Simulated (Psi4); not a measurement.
# AuF (SMILES [F][Au]) at CAM-B3LYP/def2-TZVPP (core potential), part 2 of 2

Psi4 1.11.

## 3. The triplet: the energy at UCAM-B3LYP/def2-TZVPP (core potential)

The input, calc.py:

```python
import psi4

psi4.set_memory(1600000000)
psi4.set_num_threads(1)
psi4.core.set_output_file('run.log', False)

m = psi4.geometry("""
0 3
F      1.58680303    -0.61812942     0.78480326
Au    -1.53124508     0.50455688    -0.77724436
units au
symmetry c1
""")

options = {'basis': 'def2-TZVPP', 'reference': 'uks', 'puream': True, 'e_convergence': 1e-09, 'd_convergence': 1e-08, 'scf_type': 'pk', 'dft_radial_points': 99, 'dft_spherical_points': 590, 'maxiter': 100}
psi4.set_options(options)

E, wfn = psi4.energy("CAM-B3LYP", return_wfn=True)
print(f'CAM-B3LYP energy: {E:.10f} Eh')
for k, v in sorted(psi4.core.scalar_variables().items()):
    print(f'{k:45s} {v:18.10f}')
```

Run with:

```console
$ python calc.py
```

run.log:

```text
=> Loading Basis Set <=

    Name: DEF2-TZVPP
    Role: ORBITAL
    Keyword: BASIS

    !!!  WARNING: ECP capability is in beta. Please check occupations closely.  !!!

         ---------------------------------------------------------
                                   SCF
                              UKS Reference
                        1 Threads,   1525 MiB Core
         ---------------------------------------------------------

  ==> Geometry <==

    Molecular point group: c1
    Full point group: C_inf_v

    Geometry (in Bohr), charge = 0, multiplicity = 3:

       Center              X                  Y                   Z               Mass
    ------------   -----------------  -----------------  -----------------  -----------------
         F            0.000000000000    -0.000000000000     3.341397894540    18.998403162730
         AU          -0.000000000000     0.000000000000    -0.322294411268   196.966568790000

  Running in c1 symmetry.

  Rotational constants: A = ************  B =      0.25884  C =      0.25884 [cm^-1]
  Rotational constants: A = ************  B =   7759.80213  C =   7759.80213 [MHz]
  Nuclear repulsion =   46.674225269671112

  Charge       = 0
  Multiplicity = 3
  Electrons    = 28
  Nalpha       = 15
  Nbeta        = 13

  ==> Algorithm <==

  SCF Algorithm Type is PK.
  DIIS enabled.
  MOM disabled.
  Fractional occupation disabled.
  Guess Type is SAD.
  Energy threshold   = 1.00e-09
  Density threshold  = 1.00e-08
  Integral threshold = 1.00e-12

  ==> Primary Basis <==

  Basis Set: DEF2-TZVPP
    Blend: DEF2-TZVPP
    Number of shells: 27
    Number of basis functions: 87
    Number of Cartesian functions: 107
    Spherical Harmonics?: true
    Max angular momentum: 4

  Core potential: DEF2-TZVPP
    Number of shells: 4
    Number of ECP primitives: 14
    Number of ECP core electrons: 60
    Max angular momentum: 3

  ==> DFT Potential <==

   => LibXC <=

    Version 7.1.2

   => Composite Functional: CAM-B3LYP <=

    CAM-B3LYP Hyb-GGA Exchange-Correlation Functional

    Deriv               =              1
    GGA                 =           TRUE
    Meta                =          FALSE

    Exchange Hybrid     =           TRUE
    MP2 Hybrid          =          FALSE

   => Exchange Functionals <=

    0.3500         Becke 88 [omega = 0.3300]
    0.4600   Short-range recipe for B88 functional - erf [omega = 0.3300]

   => Exact (HF) Exchange <=

    0.4600            HF,LR [omega = 0.3300]
    0.1900               HF

   => Correlation Functionals <=

    0.1900   Vosko, Wilk & Nusair (VWN5)
    0.8100   Lee, Yang & Parr

   => LibXC Density Thresholds  <==

    XC_HYB_GGA_XC_CAM_B3LYP:  1.00E-14

   => Molecular Quadrature <=

    Radial Scheme          =       TREUTLER
    Pruning Scheme         =           NONE
    Nuclear Scheme         =       TREUTLER

    Blocking Scheme        =         OCTREE
    BS radius alpha        =              1
    Pruning alpha          =              1
    Radial Points          =             99
    Spherical Points       =            590
    Total Points           =         111907
    Total Blocks           =            931
    Max Points             =            256
    Max Functions          =             86
    Weights Tolerance      =       1.00E-15

  ==> Integral Setup <==

  Using in-core PK algorithm.
   Calculation information:
      Number of atoms:                   2
      Number of AO shells:              27
      Number of primitives:             44
      Number of atomic orbitals:       107
      Number of basis functions:        87

      Integral cutoff                 1.00e-12
      Number of threads:                 1

  Performing in-core PK
  Using 21986118 doubles for integral storage.
  We computed 69512 shell quartets total.
  Whereas there are 71631 unique shell quartets.

  Computing range-separated integrals for PK
  We computed 69512 wK shell quartets total.
  Whereas there are 71631 wK unique shell quartets.

  ==> DiskJK: Disk-Based J/K Matrices <==

    J tasked:                  Yes
    K tasked:                  Yes
    wK tasked:                 Yes
    Omega:               3.300E-01
    Memory [MiB]:              904
    Schwarz Cutoff:          1E-12

  Cached 100.0% of DFT collocation blocks in 0.234 [GiB].

  Minimum eigenvalue in the overlap matrix is 1.3099985990E-02.
  Reciprocal condition number of the overlap matrix is 3.4768899800E-03.
    Using symmetric orthogonalization.

  ==> Pre-Iterations <==

  SCF Guess: Superposition of Atomic Densities via on-the-fly atomic UHF (no occupation information).

   -------------------------
    Irrep   Nso     Nmo
   -------------------------
     A         87      87
   -------------------------
    Total      87      87
   -------------------------

  ==> Iterations <==

                        Total Energy        Delta E     RMS |[F,P]|

   @UKS iter SAD:  -234.90051980331106   -2.34901e+02   0.00000e+00
   @UKS iter   1:  -235.33926913904577   -4.38749e-01   6.38642e-03 ADIIS/DIIS
   @UKS iter   2:  -235.00808292783299    3.31186e-01   1.33582e-02 ADIIS/DIIS
   @UKS iter   3:  -235.44639306943910   -4.38310e-01   5.33038e-04 ADIIS/DIIS
   @UKS iter   4:  -235.44718796271479   -7.94893e-04   2.79426e-04 ADIIS/DIIS
   @UKS iter   5:  -235.44743748627928   -2.49524e-04   6.59306e-05 DIIS
   @UKS iter   6:  -235.44747910839982   -4.16221e-05   2.23775e-05 DIIS
   @UKS iter   7:  -235.44748557189880   -6.46350e-06   9.22983e-06 DIIS
   @UKS iter   8:  -235.44748709644205   -1.52454e-06   5.24584e-06 DIIS
   @UKS iter   9:  -235.44748781351353   -7.17071e-07   2.80072e-06 DIIS
   @UKS iter  10:  -235.44748828921811   -4.75705e-07   2.13911e-06 DIIS
   @UKS iter  11:  -235.44748872125314   -4.32035e-07   1.84200e-06 DIIS
   @UKS iter  12:  -235.44748932336316   -6.02110e-07   1.52250e-06 DIIS
   @UKS iter  13:  -235.44749007775545   -7.54392e-07   1.13603e-06 DIIS
   @UKS iter  14:  -235.44749040323879   -3.25483e-07   8.59930e-07 DIIS
   @UKS iter  15:  -235.44749061025971   -2.07021e-07   6.38150e-07 DIIS
   @UKS iter  16:  -235.44749070375877   -9.34991e-08   3.36197e-07 DIIS
   @UKS iter  17:  -235.44749071909277   -1.53340e-08   1.44828e-07 DIIS
   @UKS iter  18:  -235.44749071958583   -4.93060e-10   7.96716e-08 DIIS
   @UKS iter  19:  -235.44749071978106   -1.95229e-10   2.89093e-08 DIIS
   @UKS iter  20:  -235.44749071979859   -1.75362e-11   1.69614e-08 DIIS
   @UKS iter  21:  -235.44749071980311   -4.51905e-12   5.15874e-09 DIIS
  Energy and wave function converged.

  ==> Post-Iterations <==

   Electrons on quadrature grid:
      Nalpha   =   15.0000004641 ; deviation = 4.641e-07
      Nbeta    =   13.0000004672 ; deviation = 4.672e-07
      Ntotal   =   28.0000009313 ; deviation = 9.313e-07

   @Spin Contamination Metric:   3.512700399E-03
   @S^2 Expected:                2.000000000E+00
   @S^2 Observed:                2.003512700E+00
   @S   Expected:                1.000000000E+00
   @S   Observed:                1.000000000E+00

    Orbital Energies [Eh]
    ---------------------

    Alpha Occupied:

       1A    -24.708178     2A     -4.339133     3A     -2.532541
       4A     -2.504291     5A     -2.504291     6A     -1.202677
       7A     -0.574188     8A     -0.506317     9A     -0.506317
      10A     -0.467237    11A     -0.467237    12A     -0.429172
      13A     -0.411250    14A     -0.411250    15A     -0.295327

    Alpha Virtual:

      16A      0.004475    17A      0.004475    18A      0.054683
      19A      0.153423    20A      0.304101    21A      0.309310
      22A      0.309310    23A      0.336875    24A      0.336875
      25A      0.541568    26A      0.541568    27A      0.548542
      28A      0.684422    29A      0.723819    30A      0.723819
      31A      1.039066    32A      1.100265    33A      1.100265
      34A      1.102008    35A      1.102008    36A      1.114686
      37A      1.114686    38A      1.218937    39A      1.452185
      40A      1.452185    41A      1.468601    42A      1.468601
      43A      1.536037    44A      2.052601    45A      2.078062
      46A      2.078062    47A      2.249823    48A      2.249823
      49A      2.632566    50A      3.300030    51A      3.300030
      52A      3.333239    53A      3.552785    54A      3.552785
      55A      3.560641    56A      3.560641    57A      3.652231
      58A      3.652231    59A      3.677006    60A      3.783174
      61A      4.092175    62A      4.092175    63A      4.092377
      64A      4.092377    65A      4.099734    66A      4.099734
      67A      4.129075    68A      4.129075    69A      4.633729
      70A      6.971711    71A      6.971714    72A      6.992832
      73A      6.992832    74A      7.011435    75A      7.011435
      76A      7.059177    77A      8.368062    78A      8.368099
      79A      8.481057    80A      8.481057    81A      8.790059
      82A     23.590637    83A     23.590637    84A     27.748160
      85A     43.683506    86A     56.614027    87A    202.212348

    Beta Occupied:

       1A    -24.696548     2A     -4.313972     3A     -2.485108
       4A     -2.485108     5A     -2.483682     6A     -1.173328
       7A     -0.493284     8A     -0.493284     9A     -0.491177
      10A     -0.442980    11A     -0.442980    12A     -0.396997
      13A     -0.396997

    Beta Virtual:

      14A     -0.182150    15A     -0.086763    16A      0.017001
      17A      0.017001    18A      0.066443    19A      0.168570
      20A      0.313227    21A      0.313227    22A      0.327162
      23A      0.342607    24A      0.342607    25A      0.568444
      26A      0.568444    27A      0.573339    28A      0.696871
      29A      0.732042    30A      0.732042    31A      1.051678
      32A      1.119636    33A      1.119636    34A      1.128412
      35A      1.128412    36A      1.141730    37A      1.141730
      38A      1.268087    39A      1.470605    40A      1.470605
      41A      1.486517    42A      1.486517    43A      1.573849
      44A      2.077429    45A      2.080854    46A      2.080854
      47A      2.269411    48A      2.269411    49A      2.659889
      50A      3.308512    51A      3.308512    52A      3.374423
      53A      3.568075    54A      3.568075    55A      3.570004
      56A      3.570004    57A      3.683965    58A      3.683965
      59A      3.704919    60A      3.821395    61A      4.109753
      62A      4.109753    63A      4.112326    64A      4.112326
      65A      4.116839    66A      4.116839    67A      4.160925
      68A      4.160925    69A      4.665959    70A      6.989285
      71A      6.989288    72A      6.995668    73A      6.995668
      74A      7.037949    75A      7.037949    76A      7.089772
      77A      8.375528    78A      8.375566    79A      8.518366
      80A      8.518366    81A      8.837511    82A     23.596159
      83A     23.596159    84A     27.740704    85A     43.677248
      86A     56.625864    87A    202.090128

    Final Occupation by Irrep:
              A
    DOCC [    13 ]
    SOCC [     2 ]
    NA   [    15 ]
    NB   [    13 ]

  @UKS Final Energy:  -235.44749071980311

   => Energetics <=

    Nuclear Repulsion Energy =             46.6742252696711120
    One-Electron Energy =                -470.3185775968199778
    Two-Electron Energy =                 204.9916427757233635
    DFT Exchange-Correlation Energy =     -16.7947811683776358
    Empirical Dispersion Energy =           0.0000000000000000
    VV10 Nonlocal Energy =                  0.0000000000000000
    Total Energy =                       -235.4474907198031133

  UHF NO Occupations:
  HONO-2 :   13  A 1.9987168
  HONO-1 :   14  A 1.0000000
  HONO-0 :   15  A 1.0000000
  LUNO+0 :   16  A 0.0012832
  LUNO+1 :   17  A 0.0001352
  LUNO+2 :   18  A 0.0001352
  LUNO+3 :   19  A 0.0000560

Computation Completed

Properties will be evaluated at   0.000000,   0.000000,   0.000000 [a0]

Properties computed using the SCF density matrix

 Multipole Moments:

 ------------------------------------------------------------------------------------
     Multipole            Electronic (a.u.)      Nuclear  (a.u.)        Total (a.u.)
 ------------------------------------------------------------------------------------

 L = 1.  Multiply by 2.5417464519 to convert [e a0] to [Debye]
 Dipole X            :         -0.0000000            0.0000000           -0.0000000
 Dipole Y            :          0.0000000           -0.0000000            0.0000000
 Dipole Z            :        -24.8280514           23.9489872           -0.8790642
 Magnitude           :                                                    0.8790642

 ------------------------------------------------------------------------------------

	total time  =         17 seconds =       0.28 minutes
```

Standard output:

```text
CAM-B3LYP energy: -235.4474907198 Eh
CURRENT ENERGY                                   -235.4474907198
CURRENT REFERENCE ENERGY                         -235.4474907198
DD SOLVATION ENERGY                                 0.0000000000
DFT FUNCTIONAL TOTAL ENERGY                      -235.4474907198
DFT TOTAL ENERGY                                 -235.4474907198
DFT VV10 ENERGY                                     0.0000000000
DFT XC ENERGY                                     -16.7947811684
GRID ELECTRONS ALPHA                               15.0000004641
GRID ELECTRONS BETA                                13.0000004672
GRID ELECTRONS TOTAL                               28.0000009313
NUCLEAR REPULSION ENERGY                           46.6742252697
ONE-ELECTRON ENERGY                              -470.3185775968
PCM POLARIZATION ENERGY                             0.0000000000
PE ENERGY                                           0.0000000000
SCF ITERATION ENERGY                             -235.4474907198
SCF ITERATIONS                                     21.0000000000
SCF TOTAL ENERGY                                 -235.4474907198
TWO-ELECTRON ENERGY                               204.9916427757
XC GRID RADIAL POINTS                              99.0000000000
XC GRID SPHERICAL POINTS                          590.0000000000
XC GRID TOTAL POINTS                           111907.0000000000
```

Run time: 18 s. Hardware: 1 thread of AMD EPYC 7R32 (Zen 2), shared host; peak memory 0.63 GiB.

## 4. Results

This closing draws on all 2 parts.

At CAM-B3LYP/def2-TZVPP (core potential):

```
                                        quantity          value
                           singlet: total energy  -235.51504 Eh
                          singlet: dipole moment         4.50 D
                            singlet: HOMO energy       -9.76 eV
                            singlet: LUMO energy       -3.03 eV
                          singlet: HOMO–LUMO gap        6.73 eV
               singlet: largest force on an atom     0.003 eV/Å
                           triplet: total energy  -235.44749 Eh
                          triplet: dipole moment         2.23 D
     triplet: HOMO energy (highest over α and β)       -8.04 eV
      triplet: LUMO energy (lowest over α and β)       -4.96 eV
                                   triplet: ⟨S²⟩          2.004
vertical energy of the triplet above the singlet       1.838 eV
```

In words: At this shape the triplet lies 1.84 eV (42 kcal/mol) above the singlet.
